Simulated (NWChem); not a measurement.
# C₆H₄Cl, doublet; SMILES c1(c[c]ccc1)Cl

```xyz
11

Cl     0.0228    -2.2280     0.0000
C     -0.0335    -0.4826     0.0000
C     -1.2875     0.1701     0.0000
C     -1.2401     1.5513     0.0000
C     -0.1047     2.3422     0.0000
C      1.1284     1.6535     0.0000
C      1.1670     0.2506     0.0000
H     -2.2214    -0.4118     0.0000
H     -0.1418     3.4424     0.0000
H      2.0721     2.2221     0.0000
H      2.1252    -0.2866     0.0000
```
Atoms are numbered in this order, from 1.

Computed with NWChem. Spin-unrestricted. In the optimisation the excess spin sits in a' (Cs, its own frame). All runs use the structure optimised with PBE-D3(BJ)/def2-SVP, spin-unrestricted. No stability test was run on the SCF state. Vertical excitations in the gas phase; the lowest state need not have the same character in each row. Excited states of an open shell can be spin-contaminated.

For level B3LYP/def2-SVP, TDA:

- lowest excitation (eV) = 2.87
- lowest empty minus highest occupied level, either spin (eV) = 4.28

**Question.** Estimate the same quantities for level PBE/def2-SVP, TDA.

**Answer.** The lowest excitation (eV) is 2.64 and the lowest empty minus highest occupied level, either spin (eV) comes out as 2.37.
